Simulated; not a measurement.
**AcAs (zincblende): a single-point run**

The task is a single-point run on AcAs (zincblende). The structure is shown as the input types it.

Program: an electronic-structure code. Level of theory: DFT PBE, scalar-relativistic, plane waves, PAW. These are calculated values, not measurements.

## (1) The system as given

Symmetry: F-43m, No. 216, cubic system. Conventional cell: a = 7.052 Å, b = 7.052 Å, c = 7.052 Å, α = 90.00°, β = 90.00°, γ = 90.00°. Around Ac (site symmetry -43m) lie 4 As at 3.05 Å. As (site symmetry -43m) is surrounded by 4 Ac at 3.05 Å.

Structure file:

```
Ac As
1.0
     0.00000    3.52584    3.52584
     3.52584    0.00000    3.52584
     3.52584    3.52584    0.00000
Ac As
1 1
Direct
  0.00000 0.00000 0.00000
  0.25000 0.25000 0.25000
```

## (2) Input and run

input.yaml reads:

```yaml
crystal:
  lattice:
    - [0.0, 3.5258435253, 3.5258435253]
    - [3.5258435253, 0.0, 3.5258435253]
    - [3.5258435253, 3.5258435253, 0.0]
  atoms:
    - { symbol: Ac, position: [0.0, 0.0, 0.0] }
    - { symbol: As, position: [0.25, 0.25, 0.25] }
basis:
  ecutwfc: 600
  ecutrho_ratio: 2
kpoints:
  mp_grid: { grid: [6, 6, 6] }
hamiltonian:
  xc: pbe
scf:
  occupations: { method: gaussian, width: 0.05 }
  max_iter: 80
output:
  forces: true
  stress: true
```

The run is started by

```console
dft run input.yaml --threads 2 --pin off --max-ram 3072MiB --backend cpu --events-out ev --progress --plain --runs-dir out
```

**Question.** How will this run end, and is anything wrong with its input?

The program finished normally, with warnings (cutoff below recommended). Its log warns: «basis.ecutrho_ratio = 2 (ecutrho = 1200 eV) is below the records' recommended 2950 eV»

Look at the input: basis.ecutrho_ratio is 2. The density grid can't hold the products of the orbitals.

To check: set basis.ecutrho_ratio to 5.

Timing: the run behind this (2 atoms in its input) took 2.8 s on 2 threads of Arm Neoverse V1. The host was shared, so the time is rough. The program was a development build.
